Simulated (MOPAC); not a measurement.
# CH4BBrO (SMILES CB(O)Br) at PM6, part 2 of 2

MOPAC 23.2.5. Earlier steps stand in the parts before.

### 3 The doublet cation: a geometry optimisation at PM6

Contents of input.mop:

```
PM6 CHARGE=1 UHF DOUBLET CYCLES=300 GNORM=0.05 DISP AUX(PRECISION=6) THREADS=1
PM6 optimise

C -0.153065 1 1.035249 1 -0.005750 1
B 0.045477 1 -0.510365 1 -0.084237 1
O 0.681574 1 -1.143255 1 0.923962 1
Br -0.619412 1 -1.519154 1 -1.624537 1
H 0.281946 1 1.434335 1 0.914011 1
H 0.321548 1 1.515917 1 -0.866149 1
H -1.220095 1 1.274868 1 -0.032104 1
H 0.838184 1 -2.078024 1 0.945190 1
```

Launch:

```console
mopac input.mop
```

input.out:

```text
MOPAC v23.2.5
PM6 CALCULATION RESULTS

 *  PM6        - The PM6 Hamiltonian to be used
 *  DOUBLET    - SPIN STATE DEFINED AS A DOUBLET
 *  UHF        - UNRESTRICTED HARTREE-FOCK CALCULATION
 *
 *
 *
 *                 CHARGE ON SYSTEM = +1
 *
 *
 *
 *  THREADS=1  - MULTI-THREADING NOT USED
 *  CYCLES=    - DO A MAXIMUM OF 300 STEPS
 *  GNORM      - EXIT WHEN GRADIENT NORM DROPS BELOW 0.050
 *  AUX        - OUTPUT AUXILIARY INFORMATION
 *  DISP       - PRINT DISPERSION AND HYDROGEN BOND ENERGIES
PM6 CHARGE=1 UHF DOUBLET CYCLES=300 GNORM=0.05 DISP AUX(PRECISION=6) THREADS=1
 PM6 optimise

   ATOM   CHEMICAL          X               Y               Z
  NUMBER   SYMBOL      (ANGSTROMS)     (ANGSTROMS)     (ANGSTROMS)

     1       C         -0.15306500  *   1.03524900  *  -0.00575000  *
     2       B          0.04547700  *  -0.51036500  *  -0.08423700  *
     3       O          0.68157400  *  -1.14325500  *   0.92396200  *
     4      Br         -0.61941200  *  -1.51915400  *  -1.62453700  *
     5       H          0.28194600  *   1.43433500  *   0.91401100  *
     6       H          0.32154800  *   1.51591700  *  -0.86614900  *
     7       H         -1.22009500  *   1.27486800  *  -0.03210400  *
     8       H          0.83818400  *  -2.07802400  *   0.94519000  *

          CARTESIAN COORDINATES

    NO.       ATOM           X           Y           Z

     1         C         -0.1531      1.0352     -0.0057
     2         B          0.0455     -0.5104     -0.0842
     3         O          0.6816     -1.1433      0.9240
     4        Br         -0.6194     -1.5192     -1.6245
     5         H          0.2819      1.4343      0.9140
     6         H          0.3215      1.5159     -0.8661
     7         H         -1.2201      1.2749     -0.0321
     8         H          0.8382     -2.0780      0.9452

           Empirical Formula: C H4 O B Br  =     8 atoms

      MOLECULAR POINT GROUP   :   Cs

 DOUBLET STATE CALCULATION

          UHF CALCULATION, NO. OF ALPHA ELECTRONS =   12
                           NO. OF BETA  ELECTRONS =   11

          Geometry optimization using EF

          DIAGONAL MATRIX USED AS START HESSIAN

 CYCLE:     1 TIME:   0.027 TIME LEFT:  2.00D  GRAD.:    84.980 HEAT:  125.6530
 CYCLE:     2 TIME:   0.004 TIME LEFT:  2.00D  GRAD.:    91.982 HEAT:  123.2677
 CYCLE:     3 TIME:   0.000 TIME LEFT:  2.00D  GRAD.:    72.676 HEAT:  121.4417
 CYCLE:     4 TIME:   0.000 TIME LEFT:  2.00D  GRAD.:    55.606 HEAT:  120.6643
 CYCLE:     5 TIME:   0.004 TIME LEFT:  2.00D  GRAD.:    39.460 HEAT:  119.6370
 CYCLE:     6 TIME:   0.000 TIME LEFT:  2.00D  GRAD.:    23.008 HEAT:  119.0768
 CYCLE:     7 TIME:   0.004 TIME LEFT:  2.00D  GRAD.:    13.806 HEAT:  118.6868
 CYCLE:     8 TIME:   0.000 TIME LEFT:  2.00D  GRAD.:    13.699 HEAT:  118.3577
 CYCLE:     9 TIME:   0.004 TIME LEFT:  2.00D  GRAD.:    12.885 HEAT:  117.9921
 CYCLE:    10 TIME:   0.000 TIME LEFT:  2.00D  GRAD.:    10.142 HEAT:  117.7315
 CYCLE:    11 TIME:   0.004 TIME LEFT:  2.00D  GRAD.:     8.707 HEAT:  117.4294
 CYCLE:    12 TIME:   0.000 TIME LEFT:  2.00D  GRAD.:     7.087 HEAT:  117.2585
 CYCLE:    13 TIME:   0.004 TIME LEFT:  2.00D  GRAD.:     5.435 HEAT:  117.1603
 CYCLE:    14 TIME:   0.000 TIME LEFT:  2.00D  GRAD.:     5.758 HEAT:  117.0784
 CYCLE:    15 TIME:   0.000 TIME LEFT:  2.00D  GRAD.:     5.771 HEAT:  116.9981
 CYCLE:    16 TIME:   0.004 TIME LEFT:  2.00D  GRAD.:     4.208 HEAT:  116.9383
 CYCLE:    17 TIME:   0.000 TIME LEFT:  2.00D  GRAD.:     3.771 HEAT:  116.8928
 CYCLE:    18 TIME:   0.000 TIME LEFT:  2.00D  GRAD.:     3.129 HEAT:  116.8613
 CYCLE:    19 TIME:   0.004 TIME LEFT:  2.00D  GRAD.:     6.261 HEAT:  116.7558
 CYCLE:    20 TIME:   0.000 TIME LEFT:  2.00D  GRAD.:     2.498 HEAT:  116.7240
 CYCLE:    21 TIME:   0.004 TIME LEFT:  2.00D  GRAD.:     2.801 HEAT:  116.7215
 CYCLE:    22 TIME:   0.000 TIME LEFT:  2.00D  GRAD.:     2.087 HEAT:  116.7007
 CYCLE:    23 TIME:   0.000 TIME LEFT:  2.00D  GRAD.:     1.025 HEAT:  116.6913
 CYCLE:    24 TIME:   0.004 TIME LEFT:  2.00D  GRAD.:     2.085 HEAT:  116.6788
 CYCLE:    25 TIME:   0.000 TIME LEFT:  2.00D  GRAD.:     1.749 HEAT:  116.6742
 CYCLE:    26 TIME:   0.008 TIME LEFT:  2.00D  GRAD.:     3.972 HEAT:  116.6788
 CYCLE:    27 TIME:   0.000 TIME LEFT:  2.00D  GRAD.:     1.998 HEAT:  116.6761
 CYCLE:    28 TIME:   0.004 TIME LEFT:  2.00D  GRAD.:     3.674 HEAT:  116.6726
 CYCLE:    29 TIME:   0.000 TIME LEFT:  2.00D  GRAD.:     0.921 HEAT:  116.6669
 CYCLE:    30 TIME:   0.000 TIME LEFT:  2.00D  GRAD.:     1.160 HEAT:  116.6656
 CYCLE:    31 TIME:   0.004 TIME LEFT:  2.00D  GRAD.:     4.226 HEAT:  116.6588
 CYCLE:    32 TIME:   0.000 TIME LEFT:  2.00D  GRAD.:     2.909 HEAT:  116.6580
 CYCLE:    33 TIME:   0.004 TIME LEFT:  2.00D  GRAD.:     1.949 HEAT:  116.6545
 CYCLE:    34 TIME:   0.000 TIME LEFT:  2.00D  GRAD.:     0.771 HEAT:  116.6512
 CYCLE:    35 TIME:   0.004 TIME LEFT:  2.00D  GRAD.:     0.573 HEAT:  116.6495
 CYCLE:    36 TIME:   0.000 TIME LEFT:  2.00D  GRAD.:     0.525 HEAT:  116.6475
 CYCLE:    37 TIME:   0.004 TIME LEFT:  2.00D  GRAD.:     0.386 HEAT:  116.6467
 CYCLE:    38 TIME:   0.000 TIME LEFT:  2.00D  GRAD.:     0.397 HEAT:  116.6459
 CYCLE:    39 TIME:   0.004 TIME LEFT:  2.00D  GRAD.:     0.227 HEAT:  116.6451
 CYCLE:    40 TIME:   0.000 TIME LEFT:  2.00D  GRAD.:     0.200 HEAT:  116.6447
 CYCLE:    41 TIME:   0.004 TIME LEFT:  2.00D  GRAD.:     0.269 HEAT:  116.6438
 CYCLE:    42 TIME:   0.000 TIME LEFT:  2.00D  GRAD.:     0.232 HEAT:  116.6435
 CYCLE:    43 TIME:   0.004 TIME LEFT:  2.00D  GRAD.:     0.506 HEAT:  116.6436
 CYCLE:    44 TIME:   0.000 TIME LEFT:  2.00D  GRAD.:     0.325 HEAT:  116.6431
 CYCLE:    45 TIME:   0.004 TIME LEFT:  2.00D  GRAD.:     0.346 HEAT:  116.6431
 CYCLE:    46 TIME:   0.000 TIME LEFT:  2.00D  GRAD.:     0.186 HEAT:  116.6426
 CYCLE:    47 TIME:   0.000 TIME LEFT:  2.00D  GRAD.:     0.175 HEAT:  116.6425
 CYCLE:    48 TIME:   0.004 TIME LEFT:  2.00D  GRAD.:     0.130 HEAT:  116.6425
 CYCLE:    49 TIME:   0.000 TIME LEFT:  2.00D  GRAD.:     0.123 HEAT:  116.6424
 CYCLE:    50 TIME:   0.000 TIME LEFT:  2.00D  GRAD.:     0.134 HEAT:  116.6423
 CYCLE:    51 TIME:   0.004 TIME LEFT:  2.00D  GRAD.:     0.211 HEAT:  116.6422
 CYCLE:    52 TIME:   0.000 TIME LEFT:  2.00D  GRAD.:     0.308 HEAT:  116.6420
 CYCLE:    53 TIME:   0.000 TIME LEFT:  2.00D  GRAD.:     1.470 HEAT:  116.6463
 CYCLE:    54 TIME:   0.004 TIME LEFT:  2.00D  GRAD.:     0.471 HEAT:  116.6417
 CYCLE:    55 TIME:   0.000 TIME LEFT:  2.00D  GRAD.:     0.489 HEAT:  116.6415
 CYCLE:    56 TIME:   0.000 TIME LEFT:  2.00D  GRAD.:     0.817 HEAT:  116.6400
 CYCLE:    57 TIME:   0.004 TIME LEFT:  2.00D  GRAD.:     0.620 HEAT:  116.6385
 CYCLE:    58 TIME:   0.004 TIME LEFT:  2.00D  GRAD.:     3.013 HEAT:  116.6292
 CYCLE:    59 TIME:   0.000 TIME LEFT:  2.00D  GRAD.:     2.609 HEAT:  116.6155
 CYCLE:    60 TIME:   0.008 TIME LEFT:  2.00D  GRAD.:     3.108 HEAT:  116.6123
 CYCLE:    61 TIME:   0.000 TIME LEFT:  2.00D  GRAD.:     1.327 HEAT:  116.6052
 CYCLE:    62 TIME:   0.004 TIME LEFT:  2.00D  GRAD.:     4.266 HEAT:  116.5840
 CYCLE:    63 TIME:   0.000 TIME LEFT:  2.00D  GRAD.:     4.904 HEAT:  116.5720
 CYCLE:    64 TIME:   0.004 TIME LEFT:  2.00D  GRAD.:     3.628 HEAT:  116.5334
 CYCLE:    65 TIME:   0.004 TIME LEFT:  2.00D  GRAD.:     3.689 HEAT:  116.4871
 CYCLE:    66 TIME:   0.000 TIME LEFT:  2.00D  GRAD.:     5.717 HEAT:  116.4631
 CYCLE:    67 TIME:   0.004 TIME LEFT:  2.00D  GRAD.:     5.490 HEAT:  116.4274
 CYCLE:    68 TIME:   0.000 TIME LEFT:  2.00D  GRAD.:     2.545 HEAT:  116.3833
 CYCLE:    69 TIME:   0.004 TIME LEFT:  2.00D  GRAD.:     2.482 HEAT:  116.3450
 CYCLE:    70 TIME:   0.000 TIME LEFT:  2.00D  GRAD.:     4.504 HEAT:  116.2916
 CYCLE:    71 TIME:   0.008 TIME LEFT:  2.00D  GRAD.:     2.649 HEAT:  116.2801
 CYCLE:    72 TIME:   0.000 TIME LEFT:  2.00D  GRAD.:     1.368 HEAT:  116.2724
 CYCLE:    73 TIME:   0.004 TIME LEFT:  2.00D  GRAD.:     3.584 HEAT:  116.2075
 CYCLE:    74 TIME:   0.004 TIME LEFT:  2.00D  GRAD.:     9.111 HEAT:  116.1393
 CYCLE:    75 TIME:   0.004 TIME LEFT:  2.00D  GRAD.:    12.954 HEAT:  116.1044
 CYCLE:    76 TIME:   0.000 TIME LEFT:  2.00D  GRAD.:     9.646 HEAT:  116.0823
 CYCLE:    77 TIME:   0.000 TIME LEFT:  2.00D  GRAD.:     7.284 HEAT:  115.9441
 CYCLE:    78 TIME:   0.004 TIME LEFT:  2.00D  GRAD.:     5.108 HEAT:  115.9238
 CYCLE:    79 TIME:   0.004 TIME LEFT:  2.00D  GRAD.:     2.211 HEAT:  115.8997
 CYCLE:    80 TIME:   0.000 TIME LEFT:  2.00D  GRAD.:     5.806 HEAT:  115.8889
 CYCLE:    81 TIME:   0.004 TIME LEFT:  2.00D  GRAD.:     2.468 HEAT:  115.8756
 CYCLE:    82 TIME:   0.000 TIME LEFT:  2.00D  GRAD.:     1.220 HEAT:  115.8623
 CYCLE:    83 TIME:   0.004 TIME LEFT:  2.00D  GRAD.:     1.026 HEAT:  115.8455
 CYCLE:    84 TIME:   0.000 TIME LEFT:  2.00D  GRAD.:     2.952 HEAT:  115.8318
 CYCLE:    85 TIME:   0.000 TIME LEFT:  2.00D  GRAD.:     1.100 HEAT:  115.8261
 CYCLE:    86 TIME:   0.004 TIME LEFT:  2.00D  GRAD.:     0.673 HEAT:  115.8228
 CYCLE:    87 TIME:   0.000 TIME LEFT:  2.00D  GRAD.:     0.331 HEAT:  115.8222
 CYCLE:    88 TIME:   0.004 TIME LEFT:  2.00D  GRAD.:     4.107 HEAT:  115.8279
 CYCLE:    89 TIME:   0.000 TIME LEFT:  2.00D  GRAD.:     0.850 HEAT:  115.8216
 CYCLE:    90 TIME:   0.004 TIME LEFT:  2.00D  GRAD.:     0.696 HEAT:  115.8214
 CYCLE:    91 TIME:   0.000 TIME LEFT:  2.00D  GRAD.:     0.524 HEAT:  115.8210
 CYCLE:    92 TIME:   0.000 TIME LEFT:  2.00D  GRAD.:     0.332 HEAT:  115.8206
 CYCLE:    93 TIME:   0.004 TIME LEFT:  2.00D  GRAD.:     0.603 HEAT:  115.8202
 CYCLE:    94 TIME:   0.000 TIME LEFT:  2.00D  GRAD.:     0.342 HEAT:  115.8200
 CYCLE:    95 TIME:   0.000 TIME LEFT:  2.00D  GRAD.:     0.154 HEAT:  115.8199
 CYCLE:    96 TIME:   0.004 TIME LEFT:  2.00D  GRAD.:     0.095 HEAT:  115.8199
 CYCLE:    97 TIME:   0.000 TIME LEFT:  2.00D  GRAD.:     0.188 HEAT:  115.8199
 CYCLE:    98 TIME:   0.004 TIME LEFT:  2.00D  GRAD.:     0.110 HEAT:  115.8199
 CYCLE:    99 TIME:   0.000 TIME LEFT:  2.00D  GRAD.:     0.106 HEAT:  115.8199
 CYCLE:   100 TIME:   0.000 TIME LEFT:  2.00D  GRAD.:     0.110 HEAT:  115.8199
 CYCLE:   101 TIME:   0.000 TIME LEFT:  2.00D  GRAD.:     0.061 HEAT:  115.8199
 CYCLE:   102 TIME:   0.004 TIME LEFT:  2.00D  GRAD.:     0.038 HEAT:  115.8199

     GRADIENT =  0.03754 IS LESS THAN CUTOFF =  0.05000

 -------------------------------------------------------------------------------
 PM6 CHARGE=1 UHF DOUBLET CYCLES=300 GNORM=0.05 DISP AUX(PRECISION=6) THREADS=1
 PM6 optimise

     GEOMETRY OPTIMISED USING EIGENVECTOR FOLLOWING (EF).
     SCF FIELD WAS ACHIEVED

                              PM6 CALCULATION

          FINAL HEAT OF FORMATION =        115.81988 KCAL/MOL =     484.59036 KJ/MOL

          TOTAL ENERGY            =     -17177.02959 KCAL/MOL = ELECTRONIC ENERGY + CORE-CORE REPULSION
          ENERGY OF ATOMS         =      17292.84946 KCAL/MOL
                              SUM =        115.81988 KCAL/MOL
          DISPERSION ENERGY       =          0.00000 KCAL/MOL
                              SUM =        115.81988 KCAL/MOL = FINAL HEAT OF FORMATION

          TOTAL ENERGY            =       -744.86650 EV
          ELECTRONIC ENERGY       =      -2022.39048 EV
          CORE-CORE REPULSION     =       1277.52398 EV
          COSMO AREA              =        109.74 SQUARE ANGSTROMS
          COSMO VOLUME            =         94.60 CUBIC ANGSTROMS

          GRADIENT NORM           =          0.03754          =       0.01327 PER ATOM
          IONIZATION POTENTIAL    =         16.257875 EV
          ALPHA SOMO LUMO (EV)    =        -16.281 -5.927
          BETA  SOMO LUMO (EV)    =        -16.258 -8.414
          NO. OF ALPHA ELECTRONS  =         12
          NO. OF BETA  ELECTRONS  =         11
          MOLECULAR WEIGHT        =        122.7560         POINT GROUP:  Cs

          MOLECULAR DIMENSIONS (Angstroms)

            Atom       Atom       Distance
            H     8    H     6     4.47165
           Br     4    H     5     3.33784
            H     7   Br     4     1.75385

          SCF CALCULATIONS        =        122

          WALL-CLOCK TIME         =      0.227 SECONDS
          COMPUTATION TIME        =      0.212 SECONDS

   ATOM   CHEMICAL          X               Y               Z
  NUMBER   SYMBOL      (ANGSTROMS)     (ANGSTROMS)     (ANGSTROMS)

     1       C         -0.24674961  *   0.85094936  *  -0.18937698  *
     2       B          0.11158735  *  -0.63364419  *   0.12308557  *
     3       O          0.60979475  *  -1.29859799  *   1.06964011  *
     4      Br         -0.54456497  *  -1.29160795  *  -1.68589872  *
     5       H          0.69717662  *   1.42650979  *  -0.10736803  *
     6       H         -0.69851409  *   1.18000557  *  -1.14936393  *
     7       H         -0.96860158  *   1.17099402  *   0.58871840  *
     8       H          0.91798199  *  -1.99756842  *   1.54982564  *

                             CARTESIAN COORDINATES

   1    C       -0.246749605     0.850949364    -0.189376977
   2    B        0.111587354    -0.633644192     0.123085573
   3    O        0.609794746    -1.298597985     1.069640113
   4   Br       -0.544564970    -1.291607949    -1.685898720
   5    H        0.697176621     1.426509793    -0.107368030
   6    H       -0.698514092     1.180005573    -1.149363926
   7    H       -0.968601578     1.170994016     0.588718400
   8    H        0.917981992    -1.997568423     1.549825642

           Empirical Formula: C H4 O B Br  =     8 atoms

      MOLECULAR POINT GROUP   :   Cs

          ALPHA EIGENVALUES
 -37.23251 -32.59639 -30.81220 -28.13634 -21.97369 -21.12436 -20.43824 -19.62503
 -19.24228 -17.19163 -16.87208 -16.28139  -5.92698  -4.57019  -3.36392  -1.50351
  -0.00818   0.21352   0.34582   1.18624 103.81107 104.01798 104.25129 105.25372
 105.30512

           BETA EIGENVALUES
 -37.21636 -30.89246 -28.39979 -28.11422 -21.45584 -21.08982 -20.08443 -19.17261
 -19.00600 -16.41125 -16.25788  -8.41439  -5.73522  -4.57277  -3.20147  -1.47023
   0.03431   0.29132   0.36524   1.22171 105.57159 105.59341 106.52440 106.76314
 107.10374

              NET ATOMIC CHARGES AND DIPOLE CONTRIBUTIONS

  ATOM NO.   TYPE          CHARGE      No. of ELECS.   s-Pop       p-Pop       d-Pop
    1          C          -0.593183        4.5932     1.10821     3.48497
    2          B           0.699273        2.3007     0.89300     1.40773
    3          O          -0.434691        6.4347     1.51375     4.92094
    4         Br           0.202288        6.7977     1.98201     4.80954     0.00616
    5          H           0.239828        0.7602     0.76017
    6          H           0.232839        0.7672     0.76716
    7          H           0.239802        0.7602     0.76020
    8          H           0.413843        0.5862     0.58616
 DIPOLE           X         Y         Z       TOTAL
 POINT-CHG.     1.398     1.894     4.035     4.671
 HYBRID         0.102    -0.793    -0.046     0.801
 SUM            1.500     1.100     3.989     4.401

          ATOMIC ORBITAL ELECTRON POPULATIONS

     Atom    s        px        py        pz      x^2-y^2     xz        z^2       yz        xy
    1  C   1.10821   1.22277   1.04878   1.21342
    2  B   0.89300   0.34948   0.57528   0.48298
    3  O   1.51375   1.71479   1.60133   1.60482
    4 Br   1.98201   1.92484   1.22911   1.65559   0.00131   0.00093   0.00153   0.00208   0.00031
    5  H   0.76017
    6  H   0.76716
    7  H   0.76020
    8  H   0.58616

                    (SZ)    =    0.500000
                    (S**2)  =    0.753425

          ATOMIC ORBITAL SPIN POPULATIONS

    Atom   Total    s     px     py     pz   x^2-y^2  xz     z^2    yz     xy
         Atomic
    1  C  0.1529  0.020  0.003  0.089  0.041
    2  B -0.0110 -0.009 -0.004  0.014 -0.012
    3  O  0.0064  0.001 -0.000  0.005 -0.000
    4 Br  0.8286  0.003  0.004  0.760  0.062 -0.000  0.000 -0.000 -0.000 -0.000
    5  H  0.0077  0.008
    6  H  0.0071  0.007
    7  H  0.0077  0.008
    8  H  0.0006  0.001

 *                    *
 * JOB ENDED NORMALLY *
 *                    *

 TOTAL JOB TIME:             0.23 SECONDS

 == MOPAC DONE ==
```

It took 0.26 s on 1 thread of Intel Xeon 6975P-C (Granite Rapids), shared host.

Step by step:

| step | energy from the first frame kept (eV) | largest force (eV/Å) |
| --- | --- | --- |
| 0 | 0.0000 | 2.8254 |
| 5 | -0.2852 | 0.7006 |
| 10 | -0.3566 | 0.1810 |
| 15 | -0.3779 | 0.0888 |
| 20 | -0.3873 | 0.0753 |
| 25 | -0.3892 | 0.1125 |
| 30 | -0.3900 | 0.1319 |
| 35 | -0.3905 | 0.0116 |
| 40 | -0.3907 | 0.0066 |
| 45 | -0.3907 | 0.0044 |
| 50 | -0.3907 | 0.0045 |
| 55 | -0.3908 | 0.0182 |
| 60 | -0.3924 | 0.0264 |
| 65 | -0.3985 | 0.1389 |
| 70 | -0.4065 | 0.0730 |
| 75 | -0.4150 | 0.2294 |
| 80 | -0.4240 | 0.0529 |
| 85 | -0.4263 | 0.0190 |
| 90 | -0.4264 | 0.0143 |
| 95 | -0.4264 | 0.0021 |
| 100 | -0.4264 | 0.0020 |
| 101 | -0.4264 | 0.0008 |

After the run. Bond lengths: C1–B2 1.559 Å, B2–O3 1.259 Å, B2–Br4 2.034 Å, C1–H5 1.109 Å, C1–H6 1.111 Å, C1–H7 1.109 Å, O3–H8 0.902 Å. Angles: C1–B2–O3 138.1°, C1–B2–Br4 93.2°, O3–B2–Br4 128.7°, B2–C1–H5 106.5°, B2–C1–H6 123.3°, B2–C1–H7 106.5°, B2–O3–H8 160.7°, H5–C1–H6 104.9°, H5–C1–H7 110.6°, H6–C1–H7 104.8°.

### 4 Results

The summary covers parts 1 to 2.

Level: PM6.

```
                                                               quantity            value
                                    run 1, PM6: total energy at the end     -27.73033 Eh
                                              run 1, PM6: dipole moment           1.44 D
                                                run 1, PM6: HOMO energy        -10.56 eV
                                                run 1, PM6: LUMO energy         -0.40 eV
                                              run 1, PM6: HOMO–LUMO gap         10.16 eV
                                          run 1, PM6: heat of formation  -108.2 kcal/mol
                                doublet cation: total energy at the end     -27.37334 Eh
                             doublet cation: HOMO energy (over α and β)        -16.26 eV
                             doublet cation: LUMO energy (over α and β)         -8.41 eV
                                      doublet cation: heat of formation   115.8 kcal/mol
                                                   doublet cation: ⟨S²⟩            0.753
adiabatic ionisation energy (to the doublet cation, no zero-point term)         9.714 eV
```

In words: The adiabatic ionisation energy (to the doublet cation, no zero-point term) is 9.71 eV (224 kcal/mol). The optimisation (run 1, PM6) took 35 steps and changed the energy by -0.085 eV. Mulliken charges (run 1, PM6) run from -0.74 on C1 to +0.48 on B2. The optimisation (doublet cation) took 101 steps and changed the energy by -0.426 eV.
